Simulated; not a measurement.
# TaW5: what a guessed cell relaxes into

The task: take a trial cell of TaW5 to zero force and stress.

Method: DFT PBE, scalar-relativistic, plane waves, PAW.

## 1. The system as given

It takes space group P-3m1 (No. 164, trigonal). Conventional cell: a = 2.899 Å, b = 2.899 Å, c = 14.204 Å, α = 90.00°, β = 90.00°, γ = 120.00°. Ta (site symmetry -3m) is surrounded by 6 Ta at 2.90 Å and 6 W at 2.90 Å. W (site symmetry 3m) is surrounded by 9 W at 2.90 Å and 3 Ta at 2.90 Å. W (site symmetry 3m) is surrounded by 12 W at 2.90 Å. W (site symmetry -3m) has 12 W at 2.90 Å in its first shell of neighbours.

Coordinates:

```cif
data_structure
_symmetry_space_group_name_H-M 'P-3m1'
_symmetry_Int_Tables_number 164
_cell_length_a 2.8993
_cell_length_b 2.8993
_cell_length_c 14.2037
_cell_angle_alpha 90.000
_cell_angle_beta 90.000
_cell_angle_gamma 120.000
_cell_volume 103.40
loop_
_atom_site_label
_atom_site_type_symbol
_atom_site_symmetry_multiplicity
_atom_site_Wyckoff_symbol
_atom_site_fract_x
_atom_site_fract_y
_atom_site_fract_z
_atom_site_occupancy
Ta1 Ta 1 b 0.00000 0.00000 0.50000 1
W1 W 2 d 0.66667 0.33333 0.66667 1
W2 W 2 d 0.66667 0.33333 0.16667 1
W3 W 1 a 0.00000 0.00000 0.00000 1
```


## 2. Probe: one point on a coarse mesh

input.yaml reads:

```yaml
crystal:
  lattice:
    - [2.89931262, 0.0, 0.0]
    - [-1.44965631, 2.51087838, 0.0]
    - [0.0, 0.0, 14.20367305]
  atoms:
    - { symbol: Ta, position: [0.0, 0.0, 0.5] }
    - { symbol: W, position: [0.66666667, 0.33333333, 0.66666667] }
    - { symbol: W, position: [0.33333333, 0.66666667, 0.33333333] }
    - { symbol: W, position: [0.66666667, 0.33333333, 0.16666667] }
    - { symbol: W, position: [0.0, 0.0, 0.0] }
    - { symbol: W, position: [0.33333333, 0.66666667, 0.83333333] }
basis:
  ecutwfc: 420
kpoints:
  mp_grid: { grid: [6, 6, 2] }
hamiltonian:
  xc: pbe
scf:
  occupations: { method: gaussian, width: 0.1 }
  lower_state_search: "off"
output:
  forces: true
  stress: true
  eigenvalues: true
```

Command:

```console
$ dft run input.yaml --threads 1 --pin off --max-ram 2560MiB --backend cpu --events-out ev --progress --plain --runs-dir out
```

What it wrote (excerpt; [...] marks lines left out):

```text
[...]
SCF converged after 6 iterations
Free energy (F): -61853.415416 eV
[...]
E sigma→0 (E₀):  -61853.393845 eV
Entropy (-TS):   -0.043142 eV (-7.190 meV/atom)
Fermi energy:    20.223667 eV
[...]
--- Forces (eV/Å), atoms counted from 1 ---
  atom   1  Ta    -0.00000000     0.00000000     0.00000000
  atom   2  W      0.00000000    -0.00000000     0.85934743
  atom   3  W     -0.00000000     0.00000000    -0.85934743
  atom   4  W      0.00000000     0.00000000    -0.03103537
  atom   5  W     -0.00000000     0.00000000     0.00000000
  atom   6  W     -0.00000000    -0.00000000     0.03103537
[...]
--- Stress (GPa, compression-positive) ---
       -5.395470       0.000000       0.000000
        0.000000      -5.395470      -0.000000
        0.000000       0.000000      -9.344120
  P = ⅓ Tr σ = -6.7117 GPa (-67.117 kbar)
--- Band table (eV; the first three rows and the last of 14) ---
[...]
```

Wall time 6.9 s (1 thread of Intel Xeon at 2.50GHz (Skylake/Cascade Lake), shared host); peak memory 0.41 GiB.

Read-out: pressure -6.7 GPa, largest force 0.86 eV/Å, gap on this mesh none (metal). A guess like this is first relaxed loosely on the coarse mesh.

(Part 1 of 3 ends here.)
